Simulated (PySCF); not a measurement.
**One shape, several levels: C6H7N (4-methylpyridine)**

Wanted: a comparison of 6 runs (HF/STO-3G, HF/3-21G, B2PLYP/6-31G*, B3LYP/6-31G*, wB97M-V/6-31G*, SCS-MP2/6-31G*) of C6H7N (4-methylpyridine). Input form: a Python script.

The calculation is run with PySCF 2.14.0.

1 further run of the same task is left out (set aside as unsound or not needed).

### Step 1. The molecule

C6H7N: 14 atoms, total charge 0, spin state singlet. As SMILES, `Cc1ccncc1`. Geometry: relaxed at GFN2-xTB.

Bond lengths: C1–C2 1.496 Å, C2–C3 1.390 Å, C3–C4 1.385 Å, C4–N5 1.322 Å, N5–C6 1.323 Å, C2–C7 1.391 Å, C6–C7 1.385 Å, C1–H8 1.088 Å, C1–H9 1.091 Å, C1–H10 1.088 Å, C3–H11 1.080 Å, C4–H12 1.083 Å, C6–H13 1.082 Å, C7–H14 1.080 Å. Some angles: C1–C2–C3 121.4°, C1–C2–C7 121.3°, C3–C2–C7 117.3°, C2–C3–C4 119.0°, C3–C4–N5 123.6°, C4–N5–C6 117.6°, N5–C6–C7 123.5°, C2–C7–C6 119.0°, C2–C1–H8 110.9°, C2–C1–H9 109.7°.

### Step 2. A single-point energy at HF/STO-3G (run 1)

Contents of start.xyz:

```xyz
14
C6H7N
C      0.544180    -1.233340     1.487390
C      0.149110    -0.318040     0.372170
C     -0.658060    -0.755690    -0.672020
C     -1.011360     0.139740    -1.668400
N     -0.622080     1.402610    -1.687380
C      0.146140     1.822260    -0.695990
C      0.556940     1.011880     0.348860
H      0.605320    -2.262700     1.141520
H     -0.202550    -1.187990     2.281110
H      1.502450    -0.939760     1.909640
H     -1.003980    -1.778080    -0.707690
H     -1.637270    -0.168400    -2.496210
H      0.445240     2.861380    -0.746300
H      1.185920     1.406120     1.133310
```

Contents of job.py:

```python
from pyscf import gto, scf

mol = gto.M(
    atom='start.xyz',
    basis='sto-3g',
    charge=0,
    max_memory=1860,
    spin=0,
    verbose=3,
)

calc0 = scf.RHF(mol)
calc0.conv_tol = 1e-10
calc0.kernel()
if not calc0.converged:
    calc0 = calc0.newton().run(calc0.mo_coeff, calc0.mo_occ)

e_final = calc0.e_tot
print('E(%s) = %.9f' % ('HF', e_final))
```

Launch:

```
OMP_NUM_THREADS=1 python job.py
```

What it wrote:

```text
converged SCF energy = -282.220572930054
E(HF) = -282.220572930
```

Wall time 1.1 s (1 thread of Arm Neoverse V1, shared host); peak memory 0.1 GiB.

### Step 3. A single-point energy at HF/3-21G (run 2)

Contents of job.py:

```python
from pyscf import gto

mol = gto.M(
    atom='''
C      1.028351    -2.330675     2.810760
C      0.281777    -0.601008     0.703299
C     -1.243553    -1.428047    -1.269934
C     -1.911193     0.264070    -3.152819
N     -1.175561     2.650549    -3.188686
C      0.276165     3.443572    -1.315230
C      1.052464     1.912176     0.659250
H      1.143889    -4.275883     2.157160
H     -0.382764    -2.244976     4.310673
H      2.839219    -1.775889     3.608697
H     -1.897247    -3.360084    -1.337340
H     -3.093992    -0.318230    -4.717153
H      0.841382     5.407225    -1.410303
H      2.241064     2.657182     2.141646
''',
    max_memory=1860,
    basis='3-21g',
    spin=0,
    verbose=3,
    unit='bohr',
)

mf = mol.RHF()
mf.conv_tol = 1e-10
mf.kernel()
if not mf.converged:
    mf = mf.newton().run(mf.mo_coeff, mf.mo_occ)

energy = mf.e_tot
print('E = %.10f Eh' % energy)
```

Launch:

```
OMP_NUM_THREADS=1 python job.py
```

What it wrote:

```text
converged SCF energy = -284.133427701564
E = -284.1334277016 Eh
```

It took 1.6 s on 1 thread of Arm Neoverse V1, shared host; peak memory 0.15 GiB.

Runs 3 to 4 aren't shown in full; the table further down has their settings and results.

### Step 4. The energy at wB97M-V/6-31G(d) (spherical functions) (run 5)

Contents of calc.py:

```python
from pyscf import gto, dft

system = gto.M(
    atom='''
C        0.544180      -1.233340       1.487390
C        0.149110      -0.318040       0.372170
C       -0.658060      -0.755690      -0.672020
C       -1.011360       0.139740      -1.668400
N       -0.622080       1.402610      -1.687380
C        0.146140       1.822260      -0.695990
C        0.556940       1.011880       0.348860
H        0.605320      -2.262700       1.141520
H       -0.202550      -1.187990       2.281110
H        1.502450      -0.939760       1.909640
H       -1.003980      -1.778080      -0.707690
H       -1.637270      -0.168400      -2.496210
H        0.445240       2.861380      -0.746300
H        1.185920       1.406120       1.133310
''',
    basis='6-31g*',
    verbose=3,
    max_memory=1860,
)

mf = dft.RKS(system)
mf.xc = 'wb97m-v'
mf.nlcgrids.level = 1
mf.conv_tol = 1e-10
mf.grids.level = 5
mf.kernel()
if not mf.converged:
    mf = mf.newton().run(mf.mo_coeff, mf.mo_occ)

energy = mf.e_tot
print('E(%s) = %.9f' % ('WB97M-V', energy))
```

Launch:

```
OMP_NUM_THREADS=1 python calc.py
```

What it wrote:

```text
converged SCF energy = -287.472773394409
E(WB97M-V) = -287.472773394
```

Wall time 4.8 min (1 thread of Arm Neoverse V1, shared host); peak memory 0.69 GiB.

### Step 5. The energy at SCS-MP2/6-31G(d) (spherical functions) (run 6)

Contents of input.py:

```python
# 4-methylpyridine
from pyscf import gto, mp

mol = gto.Mole()
mol.atom = '''
C    0.544180  -1.233340   1.487390
C    0.149110  -0.318040   0.372170
C   -0.658060  -0.755690  -0.672020
C   -1.011360   0.139740  -1.668400
N   -0.622080   1.402610  -1.687380
C    0.146140   1.822260  -0.695990
C    0.556940   1.011880   0.348860
H    0.605320  -2.262700   1.141520
H   -0.202550  -1.187990   2.281110
H    1.502450  -0.939760   1.909640
H   -1.003980  -1.778080  -0.707690
H   -1.637270  -0.168400  -2.496210
H    0.445240   2.861380  -0.746300
H    1.185920   1.406120   1.133310
'''
mol.charge = 0
mol.basis = '6-31g*'
mol.verbose = 3
mol.max_memory = 1860
mol.build()

mf = mol.RHF()
mf.conv_tol = 1e-10
mf.kernel()
if not mf.converged:
    mf = mf.newton().run(mf.mo_coeff, mf.mo_occ)

pt = mp.MP2(mf, frozen=7).run()
etot = mf.e_tot + 1.2 * pt.e_corr_os + pt.e_corr_ss / 3
print(f'total energy: {etot:.8f} hartree')
```

Launch:

```
OMP_NUM_THREADS=1 python input.py
```

What it wrote:

```text
converged SCF energy = -285.733398765242
E(RMP2) = -286.641162011667  E_corr = -0.90776324642524
E(SCS-RMP2) = -286.613495531019  E_corr = -0.880096765776498
total energy: -286.61349553 hartree
```

Run time: 5.7 s. Hardware: 1 thread of Arm Neoverse V1, shared host; peak memory 0.36 GiB.

### Step 6. The series

```
run                                 level  frozen core orbitals  integration grid  energy (Eh)  dipole moment (D) of the reference  HOMO energy (eV)  LUMO energy (eV)  wall time
  1                             HF/STO-3G                     –                 –  -282.220573                                2.37             -8.15              6.80      1.1 s
  2                              HF/3-21G                     –                 –  -284.133428                                2.84             -9.58              3.66      1.6 s
  3   B2PLYP/6-31G* (spherical functions)                     7                 5  -287.269052                                2.63             -8.00              1.24       53 s
  4    B3LYP/6-31G* (spherical functions)                     –                 5  -287.596851                                2.58             -6.68             -0.37       50 s
  5  wB97M-V/6-31G* (spherical functions)                     –                 5  -287.472773                                2.59             -9.38              1.95    4.8 min
  6  SCS-MP2/6-31G* (spherical functions)                     7                 –  -286.613496                                2.70             -9.30              3.56      5.7 s
```

### Step 7. Results

```
                                          quantity          value
                               run 6: total energy  -286.61350 Eh
       run 6: dipole moment (Hartree–Fock density)         2.70 D
        run 6: HOMO energy (Hartree–Fock orbitals)       -9.30 eV
        run 6: LUMO energy (Hartree–Fock orbitals)        3.56 eV
      run 6: HOMO–LUMO gap (Hartree–Fock orbitals)       12.86 eV
run 6: correlation energy (7 core orbitals frozen)     -880.1 mEh
```

**Reading.** Over runs 1, 2, 3, 4, 5 the dipole moment (its size) runs from 2.37 D (HF/STO-3G) to 2.84 D (HF/3-21G). Over runs 1, 2, 3, 4, 5 the HOMO–LUMO gap runs from 6.31 eV (B3LYP/6-31G*) to 14.95 eV (HF/STO-3G). The two ends differ in method and basis. Totals of different functionals can't be ranked against each other. In run 1 the basis is minimal, so the values are rough. All runs together took 6.6 min, the longest 4.8 min.
